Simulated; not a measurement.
# SVWN5/6-311+G(d,p) run of AlCl3 (SMILES Cl[Al](Cl)Cl)

What is the electronic atomisation energy of AlCl3 at SVWN5/6-311+G**? 

The results are computed with an electronic-structure code.

36 further runs of the same task are left out: 36 set aside as unsound or not needed.

## (1) The molecule

The species is AlCl3 (4 atoms), meant as a singlet with charge 0. As SMILES, `Cl[Al](Cl)Cl`. The shape is that of a PBE0-D4/def2-TZVP optimisation.

Bond lengths: Cl1–Al2 2.069 Å, Al2–Cl3 2.069 Å, Al2–Cl4 2.069 Å. Angles: Cl1–Al2–Cl3 120.0°, Cl1–Al2–Cl4 120.0°, Cl3–Al2–Cl4 120.0°.

## (2) A single-point energy at SVWN5/6-311+G(d,p)

input.yaml reads:

```yaml
crystal:
  periodic: [false, false, false]
  atoms:
    - {symbol: Cl, position_ang: [-1.135050, -0.108440, 1.726210]}
    - {symbol: Al, position_ang: [0.000010, 0.000000, -0.000020]}
    - {symbol: Cl, position_ang: [1.741960, -1.104030, -0.163630]}
    - {symbol: Cl, position_ang: [-0.606920, 1.212480, -1.562570]}
basis:
  gaussian:
    orbitals: 6-311+G_st__st_-spherical.json
output: {orbitals: {seedname: orbitals}}
hamiltonian:
  xc: {name: SVWN5}
accuracy: high
```

The basis set 6-311+G** is read from a file made from the Basis Set Exchange's data (not shown).

Run with:

```bash
dft run input.yaml --threads 1 --pin off --max-ram 3480MiB --events-out events.jsonl --progress --plain --runs-dir runs
```

The log of the run:

```text
Warning: RAYON_NUM_THREADS=1 ignored (pool sized by the plan → 1); use --threads N
Functional definition: SVWN5
  name "SVWN5"
  exchange = slater_x
  correlation = vwn5_c
1868 factors; integrals over basis functions are off by at most 2.4e-8 eV
mean field evaluation 1: about -44021.2109 eV, gradient 2.4e1 eV
mean field evaluation 2: about -44020.2310 eV, gradient 3.4e1 eV
mean field evaluation 4: about -44022.6867 eV, gradient 2.2e0 eV
mean field evaluation 8: about -44022.6878 eV, gradient 5.5e-2 eV
mean field evaluation 16: about -44022.6878 eV, gradient 1.1e-5 eV
mean field -44022.68776543 eV, -1617.8039357300 hartree, gradient 9.8e-8 eV, S^2 0.000000; 0 other end points of the search recorded, 0 dependent functions left out
reference -44022.68777084 eV, -1617.8039359288 hartree; 32, 32 occupied and 88, 88 virtual orbitals, 1868 factors
Total energy: -44022.68777084 eV, -1617.8039359288 hartree
```

Wall time 6 s (1 thread of Arm Neoverse V2, shared host); peak memory 0.27 GiB.

## (3) The Al atom at the same level

input.yaml reads:

```yaml
crystal:
  periodic: [false, false, false]
  atoms:
    - symbol: Al
      position_ang: [0.000000, 0.000000, 0.000000]
basis:
  gaussian:
    orbitals: 6-311+G_st__st_-spherical.json
magnetization:
  spin_polarized: true
  initial_magnetization: 1
hamiltonian:
  xc: {name: SVWN5}
accuracy: high
```

The basis set 6-311+G** is read from a file made from the Basis Set Exchange's data (not shown).

Run with:

```bash
dft run input.yaml --threads 1 --pin off --max-ram 3480MiB --events-out events.jsonl --progress --plain --runs-dir runs
```

The log of the run:

```text
Warning: RAYON_NUM_THREADS=1 ignored (pool sized by the plan → 1); use --threads N
Functional definition: SVWN5
  name "SVWN5"
  exchange = slater_x
  correlation = vwn5_c
226 factors; integrals over basis functions are off by at most 3.8e-9 eV
mean field evaluation 1: about -6566.3608 eV, gradient 2.3e0 eV
mean field evaluation 2: about -6566.4157 eV, gradient 9.8e-1 eV
mean field evaluation 4: about -6566.4249 eV, gradient 2.7e-2 eV
mean field evaluation 8: about -6566.4198 eV, gradient 2.2e-3 eV
mean field evaluation 16: about -6566.4198 eV, gradient 4.5e-8 eV
mean field evaluation 32: about -6566.4198 eV, gradient 1.5e-4 eV
mean field -6566.41981107 eV, -241.3114771775 hartree, gradient 4.5e-8 eV, S^2 0.750846; 1 other end points of the search recorded, 0 dependent functions left out
reference -6566.41981328 eV, -241.3114772589 hartree; 7, 6 occupied and 23, 24 virtual orbitals, 226 factors
Total energy: -6566.41981328 eV, -241.3114772589 hartree
```

Run time: 0.84 s. Hardware: 1 thread of Arm Neoverse V2, shared host.

## (4) The Cl atom, same level

job.yaml reads:

```yaml
crystal:
  periodic: [false, false, false]
  atoms:
    - {symbol: Cl, position_ang: [0.000000, 0.000000, 0.000000]}
basis:
  gaussian: {orbitals: 6-311+G_st__st_-spherical.json}
magnetization: {spin_polarized: true, initial_magnetization: 1}
hamiltonian: {xc: {name: SVWN5}}
accuracy: high
```

The basis set 6-311+G** is read from a file made from the Basis Set Exchange's data (not shown).

Run the same way, it converges to -458.65284 Eh (log not shown).

## (5) Summary of results

At SVWN5/6-311+G**:

| quantity | value |
| --- | --- |
| molecule: total energy | -1617.80394 Eh |
| molecule: HOMO energy | -8.21 eV |
| molecule: LUMO energy | -2.70 eV |
| molecule: HOMO–LUMO gap | 5.50 eV |
| Al atom: total energy | -241.31148 Eh |
| Al atom: ⟨S²⟩ | 0.751 |
| Cl atom: total energy | -458.65284 Eh |
| Cl atom: ⟨S²⟩ | 0.751 |
| electronic atomisation energy | 14.529 eV |

In words: Taking the molecule apart into free atoms costs 14.53 eV (335 kcal/mol), before zero-point energy and without spin-orbit coupling.
